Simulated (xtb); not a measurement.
**SbBr3 (antimony bromide) at GFN2-xTB**

We compute a structure relaxation of SbBr3 (antimony bromide). 

Program for the calculation: xtb 6.7.1 later snapshot.

4 further runs of the same task are left out: 4 set aside as unsound or not needed.

### Step 1. The molecule

SbBr3: 4 atoms, total charge 0, spin state singlet. SMILES: `[Br][Sb]([Br])[Br]`. Geometry: a GFN2-xTB relaxation, a rough one for these elements and not checked as a minimum. The run starts from this shape.

Bond lengths: Br1–Sb2 2.552 Å, Sb2–Br3 2.553 Å, Sb2–Br4 2.549 Å. Angles: Br1–Sb2–Br3 95.9°, Br1–Sb2–Br4 96.0°, Br3–Sb2–Br4 95.8°.

### Step 2. A geometry optimisation at GFN2-xTB

The input, input.inp:

```
$chrg 0
$spin 0
$end
```

The input, struc.xyz:

```xyz
4
start
Br     0.92815     0.59171     1.91997
Sb    -0.91952    -0.14585     0.32124
Br     0.41185    -2.03469    -0.76312
Br    -0.42047     1.58882    -1.47809
```

Started as:

```bash
$ xtb struc.xyz -I input.inp -o vtight --gfn2 > xtb.out
```

What it wrote:

```text
* xtb version 6.7.1
[...]
          :  # basis functions                  40          :
[...]
          :  # electrons                        26          :
[...]
          :  Hamiltonian                  GFN2-xTB          :
[...]
          :  net charge                          0          :
          :  unpaired electrons                  0          :
[...]
   *** convergence criteria satisfied after 13 iterations ***
[...]
   *** GEOMETRY OPTIMIZATION CONVERGED AFTER 12 ITERATIONS ***
[...]
   *** convergence criteria satisfied after 3 iterations ***
[...]
         ::                     SUMMARY                     ::
         :::::::::::::::::::::::::::::::::::::::::::::::::::::
         :: total energy             -14.629125860302 Eh    ::
         :: gradient norm              0.000013699239 Eh/a0 ::
         :: HOMO-LUMO gap              3.870260675070 eV    ::
         ::.................................................::
         :: SCC energy               -14.633579252151 Eh    ::
         :: -> isotropic ES            0.032374982579 Eh    ::
         :: -> anisotropic ES          0.008409392570 Eh    ::
         :: -> anisotropic XC         -0.018120957431 Eh    ::
         :: -> dispersion             -0.005582365993 Eh    ::
         :: repulsion energy           0.004453391849 Eh    ::
         :: add. restraining           0.000000000000 Eh    ::
         :: total charge              -0.000000000000 e     ::
         :::::::::::::::::::::::::::::::::::::::::::::::::::::
[...]
        13        2.0000           -0.4473029             -12.1717 (HOMO)
        14                         -0.3050734              -8.3015 (LUMO)
[...]
     #   Z          covCN         q      C6AA      α(0)
     1  35          0.848    -0.154   189.097    22.171
     2  51          2.518     0.463   356.383    36.071
     3  35          0.848    -0.154   189.097    22.171
     4  35          0.848    -0.154   189.097    22.171
[...]
     #   Z sym  total        # sym  WBO       # sym  WBO       # sym  WBO
 ---------------------------------------------------------------------------
     1  35      1.270 --     2      1.191
     2  51      3.573 --     4      1.191     1      1.191     3      1.191
     3  35      1.270 --     2      1.191
     4  35      1.270 --     2      1.191
 ---------------------------------------------------------------------------
[...]
molecular dipole:
                 x           y           z       tot (Debye)
 q only:       -1.075      -0.172       0.376
   full:       -2.548      -0.409       0.891       6.939
molecular quadrupole (traceless):
[...]
          | TOTAL ENERGY              -14.629125860302 Eh   |
          | GRADIENT NORM               0.000013699239 Eh/α |
          | HOMO-LUMO GAP               3.870260675070 eV   |
           -------------------------------------------------
[...]
```

Standard error:

```text
normal termination of xtb
```

It also wrote xtbopt.xyz:

```text
4
 energy: -14.629125860302 gnorm: 0.000013699239 xtb: 6.7.1
Br           0.92809572053905        0.59162345637837        1.91787619847485
Sb          -0.92076034988436       -0.14764230857372        0.32190698104203
Br           0.41221655406179       -2.03457012917619       -0.76191561822748
Br          -0.41954192471647        1.59057898137154       -1.47786756128940
```

Run time: 0.087 s. Hardware: 1 thread of Arm Neoverse V1, shared host.

Step by step:

```
step  energy from the first frame kept (eV)
   0                                 0.0000
   1                                 0.0013
   2                                 0.0001
   3                                 0.0011
   4                                 0.0001
   5                                 0.0001
   6                                 0.0000
   7                                 0.0000
   8                                 0.0000
   9                                 0.0000
  10                                -0.0001
  11                                -0.0001
```

After the run. Bond lengths: Br1–Sb2 2.552 Å, Sb2–Br3 2.552 Å, Sb2–Br4 2.552 Å. Angles: Br1–Sb2–Br3 95.8°, Br1–Sb2–Br4 95.8°, Br3–Sb2–Br4 95.8°.

### Step 3. Results

Level: GFN2-xTB.

```
                      quantity          value
       total energy at the end   -14.62913 Eh
                 dipole moment         6.94 D
                   HOMO energy      -12.17 eV
                   LUMO energy       -8.30 eV
                 HOMO–LUMO gap        3.87 eV
             dispersion energy  -14.66 kJ/mol
mean polarisability (D4 model)    102.6 bohr³
```

In words: At the final geometry: Bond lengths: Br1–Sb2 2.552 Å, Sb2–Br3 2.552 Å, Sb2–Br4 2.552 Å. Angles: Br1–Sb2–Br3 95.8°, Br1–Sb2–Br4 95.8°, Br3–Sb2–Br4 95.8°. The optimisation took 12 steps and changed the energy by -0.000 eV.
